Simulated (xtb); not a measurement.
# C4H6B− (SMILES [BH3-]C#CC=C): a chain of runs, part 2 of 2

xtb 6.7.1 later snapshot.

## (3) An optimisation with harmonic vibrations at GFN2-xTB (run 4)

mol.xyz reads:

```xyz
11

B     -2.078710    -1.142480     0.869740
C     -0.734560    -0.435380     0.487370
C      0.311110     0.107310     0.184650
C      1.533320     0.727150    -0.121650
C      1.898750     1.169490    -1.329750
H     -2.213140    -1.139940     2.087440
H     -3.011100    -0.551510     0.340150
H     -2.040300    -2.295910     0.459700
H      2.229080     0.847790     0.711900
H      2.856870     1.640110    -1.504390
H      1.248670     1.073360    -2.185160
```

Command:

```sh
$ xtb mol.xyz --chrg -1 --ohess tight | tee xtb.out
```

Log:

```text
* xtb version 6.7.1
   ID    Z sym.   atoms
    1    5 B      1
    2    6 C      2-5
    3    1 H      6-11

           -------------------------------------------------
          |                Calculation Setup                |
           -------------------------------------------------

          program call               : xtb mol.xyz --chrg -1 --ohess tight
          coordinate file            : mol.xyz
          omp threads                :                     1

           -------------------------------------------------
          |                 G F N 2 - x T B                 |
           -------------------------------------------------

      * Hamiltonian:
        H0-scaling (s, p, d)           1.850000    2.230000    2.230000
        zeta-weighting                 0.500000
      * Dispersion:
        s8                             2.700000
        a1                             0.520000
        a2                             5.000000
        s9                             5.000000
      * Repulsion:
        kExp                           1.500000    1.000000
        rExp                           1.000000
      * Coulomb:
        alpha                          2.000000
        third order                    shell-resolved
        anisotropic                    true
        a3                             3.000000
        a5                             4.000000
        cn-shift                       1.200000
        cn-exp                         4.000000
        max-rad                        5.000000

          ...................................................
          :                      SETUP                      :
          :.................................................:
          :  # basis functions                  26          :
          :  # atomic orbitals                  26          :
          :  # shells                           16          :
          :  # electrons                        26          :
          :  max. iterations                   250          :
          :  Hamiltonian                  GFN2-xTB          :
          :  restarted?                      false          :
          :  GBSA solvation                  false          :
          :  PC potential                    false          :
          :  electronic temp.          300.0000000     K    :
          :  accuracy                    1.0000000          :
          :  -> integral cutoff          0.2500000E+02      :
          :  -> integral neglect         0.1000000E-07      :
          :  -> SCF convergence          0.1000000E-05 Eh   :
          :  -> wf. convergence          0.1000000E-03 e    :
          :  Broyden damping             0.4000000          :
          :  net charge                         -1          :
          :  unpaired electrons                  0          :
          ...................................................

 iter      E             dE          RMSdq      gap      omega  full diag
   1    -13.0469829 -0.130470E+02  0.857E+00    3.92       0.0  T
   2    -13.2039752 -0.156992E+00  0.517E+00    3.30       1.0  T
   3    -13.2104463 -0.647113E-02  0.217E+00    3.04       1.0  T
[... 9 lines of this table left out ...]
  13    -13.2253085 -0.426785E-08  0.121E-04    2.88     249.4  T

   *** convergence criteria satisfied after 13 iterations ***

         #    Occupation            Energy/Eh            Energy/eV
      -------------------------------------------------------------
         1        2.0000           -0.4549050             -12.3786
       ...           ...                  ...                  ...
         7        2.0000           -0.2728293              -7.4241
         8        2.0000           -0.2684252              -7.3042
         9        2.0000           -0.2086073              -5.6765
[... 8 lines of this table left out ...]
        18                          0.3014825               8.2038
       ...                                ...                  ...
        26                          1.5392658              41.8856
      -------------------------------------------------------------
                  HL-Gap            0.1059929 Eh            2.8842 eV
             Fermi-level           -0.1146623 Eh           -3.1201 eV

 SCC (total)                   0 d,  0 h,  0 min,  0.004 sec
 SCC setup                      ...        0 min,  0.000 sec (  1.801%)
 Dispersion                     ...        0 min,  0.000 sec (  1.359%)
 classical contributions        ...        0 min,  0.000 sec (  0.224%)
 integral evaluation            ...        0 min,  0.000 sec ( 11.192%)
 iterations                     ...        0 min,  0.002 sec ( 60.192%)
 molecular gradient             ...        0 min,  0.001 sec ( 23.560%)
 printout                       ...        0 min,  0.000 sec (  1.398%)

[... 3 lines left out ...]
         :: total energy             -12.958720748592 Eh    ::
[... 32 lines left out ...]
          :   energy convergence         0.1000000E-05 Eh   :
          :   grad. convergence          0.8000000E-03 Eh/α :
[... 26 lines left out ...]
 * total energy  :   -12.9587207 Eh     change       -0.6599166E-10 Eh
[... 4 lines left out ...]
   *** GEOMETRY OPTIMIZATION CONVERGED AFTER 1 ITERATIONS ***
[... 2 lines left out ...]
 total energy gain   :        -0.0000000 Eh       -0.0000 kcal/mol
[... 15 lines left out ...]
 final structure:
[... 33 lines left out ...]
          |                Final Singlepoint                |
[... 18 lines left out ...]
          :  -> SCF convergence          0.1000000E-05 Eh   :
          :  -> wf. convergence          0.1000000E-03 e    :
[... 10 lines left out ...]
   *** convergence criteria satisfied after 3 iterations ***
[... 28 lines left out ...]
         :: total energy             -12.958720748662 Eh    ::
[... 23 lines left out ...]
writing file <hessian>, containing the non-mass-weighted Hessian matrix in atomic units (Eₕ/Bohr²).
[... 62 lines left out ...]
molecular dipole:
[... 22 lines left out ...]
     #   Z          #   Z                                           value/Å
     2   6          3   6                                         1.2163790
     4   6          5   6                                         1.3374265 (max)
     1   5          6   1                                         1.2251006
     1   5          7   1                                         1.2243621
     1   5          8   1                                         1.2247486
     4   6          9   1                                         1.0924476
     5   6         10   1                                         1.0816545
     5   6         11   1                                         1.0786897 (min)

 * 3 distinct bonds (by element types)

   Z      Z             #   av. dist./Å        max./Å        min./Å
   1 H    5 B           3     1.2247371     1.2251006     1.2243621
   1 H    6 C           3     1.0842639     1.0924476     1.0786897
   6 C    6 C           2     1.2769028     1.3374265     1.2163790

           -------------------------------------------------
          |               Frequency Printout                |
           -------------------------------------------------
 projected vibrational frequencies (cm⁻¹)
eigval :       -0.00    -0.00    -0.00    -0.00     0.00     0.00
eigval :        1.73   127.08   152.37   241.99   300.28   479.83
eigval :      642.28   661.77   785.67   846.25   863.66   978.49
eigval :      987.71  1128.51  1169.49  1230.41  1232.72  1292.43
eigval :     1421.88  1633.31  2085.91  2089.75  2204.34  2231.17
eigval :     2913.16  3038.17  3088.67
 reduced masses (amu)
    1:      2.62    2:      4.66    3:      4.68    4:      2.70    5:      3.19    6:      4.97
    7:      1.16    8:      2.86    9:      2.37   10:      3.85   11:      3.44   12:      3.90
   13:      1.93   14:      3.04   15:      1.32   16:      1.46   17:      1.42   18:      1.10
   19:      1.70   20:      1.77   21:      1.64   22:      1.06   23:      1.07   24:      1.31
   25:      1.20   26:      5.64   27:      1.09   28:      1.09   29:      1.03   30:     11.68
   31:      1.08   32:      1.07   33:      1.09
 IR intensities (km·mol⁻¹)
    1:     10.43    2:      6.49    3:     16.92    4:     20.62    5:     11.23    6:      4.24
    7:      1.02    8:      5.88    9:      4.75   10:      3.41   11:      2.56   12:      0.39
   13:      1.72   14:     50.99   15:     16.97   16:     23.02   17:     34.64   18:      4.24
   19:     14.54   20:    100.06   21:    227.65   22:     88.61   23:    107.09   24:      1.74
   25:     45.41   26:    184.47   27:    585.46   28:    586.23   29:    593.48   30:    451.64
   31:    161.63   32:    149.08   33:     90.91
 Raman intensities (Ä⁴*amu⁻¹)
    1:      0.00    2:      0.00    3:      0.00    4:      0.00    5:      0.00    6:      0.00
    7:      0.00    8:      0.00    9:      0.00   10:      0.00   11:      0.00   12:      0.00
   13:      0.00   14:      0.00   15:      0.00   16:      0.00   17:      0.00   18:      0.00
   19:      0.00   20:      0.00   21:      0.00   22:      0.00   23:      0.00   24:      0.00
   25:      0.00   26:      0.00   27:      0.00   28:      0.00   29:      0.00   30:      0.00
   31:      0.00   32:      0.00   33:      0.00
 output can be read by thermo (or use thermo option).
 writing <g98.out> molden fake output.
 recommended (thermochemical) frequency scaling factor: 1.0
           -------------------------------------------------
          |             Thermodynamic Functions             |
           -------------------------------------------------

c1  symmetry found (for desy threshold:  0.10E+00) used in thermo

          ...................................................
          :                      SETUP                      :
          :.................................................:
          :  # frequencies                          27      :
          :  # imaginary freq.                       0      :
          :  linear?                             false      :
          :  only rotor calc.                    false      :
          :  symmetry                               c1      :
          :  rotational number                       1      :
          :  scaling factor                  1.0000000      :
          :  rotor cutoff                   50.0000000 cm⁻¹ :
          :  imag. cutoff                  -20.0000000 cm⁻¹ :
          :.................................................:

    mode    ω/cm⁻¹     T·S(HO)/kcal·mol⁻¹    T·S(FR)/kcal·mol⁻¹   T·S(vib)
   ------------------------------------------------------------------------
       1      1.73    -3.42664 (  0.00%)    -2.03577 (100.00%)    -2.03577
       2    127.08    -0.89142 ( 97.66%)    -0.77999 (  2.34%)    -0.88881
       3    152.37    -0.78785 ( 98.85%)    -0.72626 (  1.15%)    -0.78714
       4    241.99    -0.53316 ( 99.82%)    -0.58930 (  0.18%)    -0.53326
   ------------------------------------------------------------------------

   temp. (K)  partition function   enthalpy   heat capacity  entropy
                                   cal/mol     cal/K/mol   cal/K/mol   J/K/mol
 298.15  VIB  0.126E+04             2554.089     15.150     18.084
         ROT  0.725E+05              888.727      2.981     25.222
         INT  0.917E+08             3442.816     18.131     43.306
         TR   0.160E+26             1481.212      4.968     38.429
         TOT                        4924.0284    23.0990    81.7350   341.9792

       T/K    H(0)-H(T)+PV         H(T)/Eh          T*S/Eh         G(T)/Eh
   ------------------------------------------------------------------------
    298.15    0.784694E-02    0.849152E-01    0.388349E-01    0.460802E-01
   ------------------------------------------------------------------------

         :::::::::::::::::::::::::::::::::::::::::::::::::::::
         ::                  THERMODYNAMIC                  ::
         :::::::::::::::::::::::::::::::::::::::::::::::::::::
         :: total free energy         -12.912640531194 Eh   ::
         ::.................................................::
         :: total energy              -12.958720748662 Eh   ::
         :: zero point energy           0.077068212918 Eh   ::
         :: G(RRHO) w/o ZPVE           -0.030987995450 Eh   ::
         :: G(RRHO) contrib.            0.046080217468 Eh   ::
         :::::::::::::::::::::::::::::::::::::::::::::::::::::

optimized geometry written to: xtbopt.xyz

           -------------------------------------------------
          | TOTAL ENERGY              -12.958720748662 Eh   |
          | TOTAL ENTHALPY            -12.873805596994 Eh   |
          | TOTAL FREE ENERGY         -12.912640531194 Eh   |
          | GRADIENT NORM               0.000442040415 Eh/α |
          | HOMO-LUMO GAP               2.884216662018 eV   |
           -------------------------------------------------

------------------------------------------------------------------------
------------------------------------------------------------------------
 total:
 * wall-time:     0 d,  0 h,  0 min,  0.168 sec
 *  cpu-time:     0 d,  0 h,  0 min,  0.168 sec
 * ratio c/w:     1.000 speedup
 SCF:
 * wall-time:     0 d,  0 h,  0 min,  0.004 sec
 *  cpu-time:     0 d,  0 h,  0 min,  0.004 sec
 * ratio c/w:     1.000 speedup
 ANC optimizer:
 * wall-time:     0 d,  0 h,  0 min,  0.006 sec
 *  cpu-time:     0 d,  0 h,  0 min,  0.006 sec
 * ratio c/w:     1.000 speedup
 analytical hessian:
 * wall-time:     0 d,  0 h,  0 min,  0.151 sec
 *  cpu-time:     0 d,  0 h,  0 min,  0.151 sec
 * ratio c/w:     1.000 speedup
```

Standard error:

```text
normal termination of xtb
```

It also wrote vibspectrum:

```text
$vibrational spectrum
#  mode     symmetry     wave number   IR intensity    selection rules
#                         cm**(-1)      (km*mol⁻¹)        IR
     1                      -0.00         0.00000          -
     2                      -0.00         0.00000          -
     3                      -0.00         0.00000          -
     4                      -0.00         0.00000          -
     5                       0.00         0.00000          -
     6                       0.00         0.00000          -
     7        a              1.73         1.02312         YES
     8        a            127.08         5.87641         YES
     9        a            152.37         4.75321         YES
    10        a            241.99         3.40807         YES
    11        a            300.28         2.56215         YES
    12        a            479.83         0.39180         YES
    13        a            642.28         1.72264         YES
    14        a            661.77        50.99265         YES
    15        a            785.67        16.97295         YES
    16        a            846.25        23.02087         YES
    17        a            863.66        34.64461         YES
    18        a            978.49         4.23688         YES
    19        a            987.71        14.53878         YES
    20        a           1128.51       100.06124         YES
    21        a           1169.49       227.65327         YES
    22        a           1230.41        88.60624         YES
    23        a           1232.72       107.08821         YES
    24        a           1292.43         1.73612         YES
    25        a           1421.88        45.40557         YES
    26        a           1633.31       184.47412         YES
    27        a           2085.91       585.45809         YES
    28        a           2089.75       586.22534         YES
    29        a           2204.34       593.48204         YES
    30        a           2231.17       451.63775         YES
    31        a           2913.16       161.62959         YES
    32        a           3038.17       149.08135         YES
    33        a           3088.67        90.91471         YES
$end
```

Wall time 0.18 s (1 thread of Arm Neoverse V2, shared host).

## (4) Outcome

What follows sums up all 2 parts.

| quantity | value |
| --- | --- |
| run 4, GFN2-xTB: total energy at the end | -12.95872 Eh |
| run 4, GFN2-xTB: HOMO energy | -4.56 eV |
| run 4, GFN2-xTB: LUMO energy | -1.68 eV |
| run 4, GFN2-xTB: HOMO–LUMO gap | 2.88 eV |
| run 4, GFN2-xTB: dispersion energy | -19.14 kJ/mol |
| run 4, GFN2-xTB: mean polarisability (D4 model) | 70.9 bohr³ |
| run 4, GFN2-xTB: lowest harmonic wavenumber | 2 cm⁻¹ |
| run 4, GFN2-xTB: highest harmonic wavenumber | 3089 cm⁻¹ |
| run 4, GFN2-xTB: zero-point energy | 202.3 kJ/mol |
| run 1, GFN2-xTB | no result (not converged) |

What this shows: All 27 modes (run 4, GFN2-xTB) are real, though the softest (2 cm⁻¹) is within numerical noise. 
